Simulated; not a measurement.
# Si3Ge5: lattice vibrations and screening

Aim: for Si3Ge5, find the equilibrium cell, relax to small forces and stress and get the zone-centre modes.

Computed with an electronic-structure code (DFT PBEsol, scalar-relativistic, plane waves, PAW, unless a step's input says otherwise).

### 1 The starting structure

It takes space group Cmm2 (No. 35, orthorhombic). The conventional cell has a = 7.879 Å, b = 7.879 Å, c = 5.571 Å, α = 90.00°, β = 90.00°, γ = 90.00°. Ge (site symmetry 2) is surrounded by 2 Ge at 2.41 Å and 2 Si at 2.41 Å. Ge (site symmetry mm2) has 2 Ge at 2.41 Å and 2 Si at 2.41 Å as nearest neighbours. Si (site symmetry mm2) is surrounded by 2 Ge at 2.41 Å and 2 Si at 2.41 Å. Ge (site symmetry m) has 3 Ge at 2.41 Å and 1 Si at 2.41 Å as nearest neighbours. Si (site symmetry m) is surrounded by 3 Ge at 2.41 Å and 1 Si at 2.41 Å.

Structure file:

```cif
data_structure
_symmetry_space_group_name_H-M 'P 1'
_symmetry_Int_Tables_number 1
_cell_length_a 5.5713
_cell_length_b 5.5713
_cell_length_c 5.5713
_cell_angle_alpha 90.000
_cell_angle_beta 90.000
_cell_angle_gamma 90.000
_cell_volume 172.93
loop_
_atom_site_label
_atom_site_type_symbol
_atom_site_fract_x
_atom_site_fract_y
_atom_site_fract_z
_atom_site_occupancy
Ge1 Ge 0.75000 0.75000 0.75000 1
Ge2 Ge 0.25000 0.25000 0.75000 1
Ge3 Ge 0.25000 0.75000 0.25000 1
Si1 Si 0.75000 0.25000 0.25000 1
Ge4 Ge 0.50000 0.00000 0.00000 1
Ge5 Ge 0.00000 0.50000 0.00000 1
Si2 Si 0.00000 0.00000 0.50000 1
Si3 Si 0.50000 0.50000 0.50000 1
```

(A quick probe on a coarse mesh, which set the mesh and smearing, is not shown.)

### 3 The relaxation

input.yaml reads:

```yaml
crystal:
  lattice:
    - [5.5713075, 0.0, 0.0]
    - [0.0, -5.5713075, 0.0]
    - [0.0, 0.0, -5.5713075]
  atoms:
    - { symbol: Ge, position: [0.75, 0.75, 0.75] }
    - { symbol: Ge, position: [0.25, 0.25, 0.75] }
    - { symbol: Ge, position: [0.25, 0.75, 0.25] }
    - { symbol: Si, position: [0.75, 0.25, 0.25] }
    - { symbol: Ge, position: [0.5, 0.0, 0.0] }
    - { symbol: Ge, position: [0.0, 0.5, 0.0] }
    - { symbol: Si, position: [0.0, 0.0, 0.5] }
    - { symbol: Si, position: [0.5, 0.5, 0.5] }
basis:
  ecutwfc: 420
kpoints:
  mp_grid: { grid: [6, 6, 6] }
hamiltonian:
  xc: pbesol
scf:
  occupations: { method: gaussian, width: 0.02 }
output:
  forces: true
  stress: true
  eigenvalues: true
relax:
  adjacent_minimum: "off"
  f_tol: 0.005
  max_steps: 80
  cell: { stress_tol: 0.05 }
```

Launch:

```console
$ dft run input.yaml --threads 2 --pin off --max-ram 5120MiB --backend cpu --events-out ev --progress --plain --runs-dir out
```

The session goes on with these runs: relaxing to 0.001 eV/Å; linear response at Γ.

What does the calculation give? Wanted: relaxed cell; volume; formation energy; optical modes at Γ.

As calculated:

| quantity | value |
| --- | --- |
| relaxed cell (conventional) | a = 7.881 Å, b = 7.885 Å, c = 5.573 Å, α = 90.00°, β = 90.00°, γ = 90.00° |
| space group (0.01 Å) | Cmm2 (No. 35) |
| volume | 21.65 Å³/atom |
| formation energy (elements from runs with the same settings, not shown) | +0.01 eV/atom |
| optical modes at Γ (without the LO field) | 72 to 457 cm⁻¹ |

In words: The volume hardly moved (+0.1 %). All optical modes at Γ are real, so no distortion that keeps the cell lowers the energy to second order; that says nothing of other wave vectors. These are transverse frequencies: in a polar insulator the field of longitudinal modes, left out here, lifts some of them.

Wall times: PBEsol single point (8 atoms), 6.4 s; PBEsol cell relaxation (2 runs, 8 atoms), 42 to 89 s each; PBEsol phonon run, 6.2 min. They ran on 2 threads of Arm Neoverse V2. This isn't a like-for-like benchmark. The hosts were shared, so the times are rough. The program was a development build.
